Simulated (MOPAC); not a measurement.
# C6H10O2 (methyl cyclobutanecarboxylate): PM6

What is the vertical ionisation energy of C6H10O2 (methyl cyclobutanecarboxylate) at PM6? 

The calculation is run with MOPAC 23.2.5.

9 further runs of the same task are left out: 9 set aside as unsound or not needed.

## (1) The structure to begin with

The species is C6H10O2 (18 atoms), meant as a singlet with charge 0. As SMILES, `COC(=O)C1CCC1`. The shape was relaxed beforehand at PM6. This is one conformer, not always the lowest.

Some bond lengths: C1–O2 1.451 Å, O2–C3 1.382 Å, C3–O4 1.207 Å, C3–C5 1.503 Å, C5–C6 1.553 Å, C6–C7 1.546 Å, C5–C8 1.553 Å, C7–C8 1.546 Å, C1–H9 1.094 Å, C1–H10 1.095 Å, C1–H11 1.094 Å, C5–H12 1.109 Å, C6–H13 1.098 Å, C6–H14 1.095 Å, C7–H15 1.096 Å, C7–H16 1.095 Å. Some angles: C1–O2–C3 117.0°, O2–C3–O4 121.4°, O2–C3–C5 107.9°, O4–C3–C5 130.7°, C3–C5–C6 114.0°, C3–C5–C8 114.0°, C6–C5–C8 89.7°, C5–C6–C7 90.1°, C6–C7–C8 90.1°, C5–C8–C7 90.1°.

## (2) Vibrational wavenumbers at PM6

Contents of c6h10o2.mop:

```
THERMO(298,398,100) FORCE PM6 AUX(PRECISION=6) T=10M THREADS=1
methyl cyclobutanecarboxylate, PM6

C 0.931882 1 -2.801587 1 -1.374628 1
O 0.020021 1 -1.887852 1 -0.711949 1
C 0.508222 1 -0.633887 1 -0.396947 1
O 1.642625 1 -0.316421 1 -0.660763 1
C -0.594522 1 0.136272 1 0.273790 1
C -0.865355 1 1.529645 1 -0.355639 1
C -0.489093 1 2.208676 1 0.981551 1
C -0.168768 1 0.827090 1 1.597446 1
H 1.801114 1 -2.981574 1 -0.734438 1
H 0.322067 1 -3.701809 1 -1.501181 1
H 1.241549 1 -2.377581 1 -2.334832 1
H -1.503927 1 -0.491625 1 0.371637 1
H -0.204762 1 1.787768 1 -1.193605 1
H -1.900883 1 1.679569 1 -0.678629 1
H 0.370151 1 2.886954 1 0.919155 1
H -1.309812 1 2.746692 1 1.467730 1
H 0.886861 1 0.687144 1 1.865102 1
H -0.780185 1 0.549863 1 2.462487 1
```

On the command line:

```bash
$ mopac c6h10o2.mop
```

c6h10o2.out, shortened:

```text
MOPAC v23.2.5
PM6 CALCULATION RESULTS
[...]
           Empirical Formula: C6 H10 O2  =    18 atoms
      MOLECULAR POINT GROUP   :   C1
[...]
 DIPOLE           X         Y         Z       TOTAL
 POINT-CHG.     1.169    -1.337     0.015     1.776
 HYBRID        -0.188     0.006    -0.000     0.188
 SUM            0.981    -1.331     0.015     1.653
          GRADIENT NORM =   0.01313
[...]
         ENERGY IS NOT MEANINGFULL. ZERO POINT ENERGY PRINTED
[...]
 FREQUENCY           -11.52         C  6 -- C  8         +10.1% (-99.9%)      0.0%
[...]
 FREQUENCY            55.86         C  1 -- H  9         +31.2% (961.3%)      0.3%
[...]
 FREQUENCY          2758.18         C  1 -- H 10         +39.1% ( 60.2%)     97.0%
[...]
 FREQUENCY          2759.70         C  8 -- H 18         +29.2% ( 53.4%)     97.2%
[...]
 FREQUENCY          2762.00         C  6 -- H 14         +24.2% ( 48.6%)     97.1%
[...]
 FREQUENCY          2766.42         C  7 -- H 16         +42.9% ( 64.9%)     96.4%
[...]
   TEMP. (K)   PARTITION FUNCTION   H.O.F.    ENTHALPY  HEAT CAPACITY ENTROPY
                                   KCAL/MOL   CAL/MOLE    CAL/K/MOL  CAL/K/MOL
 298.00  VIB.     0.2067D+04                  3789.1957    24.6313    27.8854
         ROT.     0.3324D+06                   888.2803     2.9808    28.2463
         INT.     0.6870D+09                  4677.4760    27.6121    56.1317
         TRA.     0.1179D+28                  1480.4672     4.9680    40.1101
         TOT.                      -88.985    6157.9432    32.5802    96.2418
 298.00  VIB.     0.2067D+04                  3789.1957    24.6313    27.8854
         ROT.     0.3324D+06                   888.2803     2.9808    28.2463
[...]
           FORCE CONSTANT IN CARTESIAN COORDINATES (Millidynes/A)
    ATOM   CHEMICAL       X               Y               Z
   NUMBER   SYMBOL  FORCE CONSTANT  FORCE CONSTANT  FORCE CONSTANT
      1       C        6.243957        6.663707        6.136744
      2       O        7.069580        6.098127        0.822094
      3       C       10.612959       12.473545        2.718609
      4       O        4.352792       10.463397        0.361718
      5       C        8.024961        7.711429        5.558363
      6       C        6.084693        6.102184        8.066848
      7       C        7.493065        7.350028        5.682786
      8       C        6.088125        6.093124        8.077453
      9       H        1.185652        1.279287        2.882022
     10       H        0.960050        3.888652        0.521039
[...]
 * JOB ENDED NORMALLY *
[...]
```

Wall time 0.4 s (1 thread of Arm Neoverse V2, shared host).

## (3) The doublet cation: the energy at PM6

Contents of run.mop:

```
DISP UHF DOUBLET CHARGE=1 1SCF PM6 AUX(PRECISION=9) THREADS=1
job C6H10O2

C      0.931882 1    -2.801587 1    -1.374628 1
O      0.020021 1    -1.887852 1    -0.711949 1
C      0.508222 1    -0.633887 1    -0.396947 1
O      1.642625 1    -0.316421 1    -0.660763 1
C     -0.594522 1     0.136272 1     0.273790 1
C     -0.865355 1     1.529645 1    -0.355639 1
C     -0.489093 1     2.208676 1     0.981551 1
C     -0.168768 1     0.827090 1     1.597446 1
H      1.801114 1    -2.981574 1    -0.734438 1
H      0.322067 1    -3.701809 1    -1.501181 1
H      1.241549 1    -2.377581 1    -2.334832 1
H     -1.503927 1    -0.491625 1     0.371637 1
H     -0.204762 1     1.787768 1    -1.193605 1
H     -1.900883 1     1.679569 1    -0.678629 1
H      0.370151 1     2.886954 1     0.919155 1
H     -1.309812 1     2.746692 1     1.467730 1
H      0.886861 1     0.687144 1     1.865102 1
H     -0.780185 1     0.549863 1     2.462487 1
```

On the command line:

```bash
$ mopac run.mop
```

run.out, shortened:

```text
MOPAC v23.2.5
PM6 CALCULATION RESULTS
[...]
           Empirical Formula: C6 H10 O2  =    18 atoms
      MOLECULAR POINT GROUP   :   C1
[...]
     SCF FIELD WAS ACHIEVED
[...]
                              SUM =        145.04715 KCAL/MOL = FINAL HEAT OF FORMATION
          TOTAL ENERGY            =      -1443.86562 EV
          ELECTRONIC ENERGY       =      -6485.71249 EV
          CORE-CORE REPULSION     =       5041.84688 EV
          COSMO AREA              =        157.41 SQUARE ANGSTROMS
          COSMO VOLUME            =        149.59 CUBIC ANGSTROMS
          IONIZATION POTENTIAL    =         15.825934 EV
          ALPHA SOMO LUMO (EV)    =        -15.829 -5.980
          BETA  SOMO LUMO (EV)    =        -15.826 -9.487
          NO. OF ALPHA ELECTRONS  =         23
          NO. OF BETA  ELECTRONS  =         22
          MOLECULAR WEIGHT        =        114.1438         POINT GROUP:  C1
[...]
              NET ATOMIC CHARGES AND DIPOLE CONTRIBUTIONS
  ATOM NO.   TYPE          CHARGE      No. of ELECS.   s-Pop       p-Pop
    1          C          -0.254831        4.2548     1.12308     3.13175
    2          O          -0.180148        6.1801     1.86723     4.31292
    3          C           0.404335        3.5957     1.15852     2.43715
    4          O           0.099206        5.9008     1.87710     4.02370
    5          C          -0.133699        4.1337     1.12995     3.00375
    6          C          -0.259739        4.2597     1.10273     3.15701
    7          C          -0.239845        4.2398     1.09532     3.14453
    8          C          -0.260660        4.2607     1.10271     3.15795
    9          H           0.178670        0.8213     0.82133
   10          H           0.222536        0.7775     0.77746
   11          H           0.179047        0.8210     0.82095
   12          H           0.214064        0.7859     0.78594
[...]
 DIPOLE           X         Y         Z       TOTAL
 POINT-CHG.     0.877    -1.677    -0.927     2.107
 HYBRID         0.477    -0.476    -0.338     0.754
 SUM            1.354    -2.154    -1.265     2.841
[...]
                    (S**2)  =    0.786524
[...]
 * JOB ENDED NORMALLY *
[...]
```

It took 0.06 s on 1 thread of Arm Neoverse V2, shared host.

## (4) Summary of results

At PM6:

| quantity | value |
| --- | --- |
| run 2, PM6: heat of formation | -89.0 kcal/mol |
| run 2, PM6: lowest harmonic wavenumber | 12i cm⁻¹ (imaginary) |
| run 2, PM6: highest harmonic wavenumber | 2766 cm⁻¹ |
| doublet cation: total energy | -53.06108 Eh |
| doublet cation: HOMO energy (over α and β) | -15.83 eV |
| doublet cation: LUMO energy (over α and β) | -9.49 eV |
| doublet cation: heat of formation | 145.0 kcal/mol |
| doublet cation: ⟨S²⟩ | 0.787 |
| vertical ionisation energy (to the doublet cation) | 10.149 eV |

**Reading.** The vertical ionisation energy comes to 10.15 eV (979 kJ/mol). 1 mode is imaginary (lowest 12i cm⁻¹); so small a value may be numerical noise or a very soft motion.
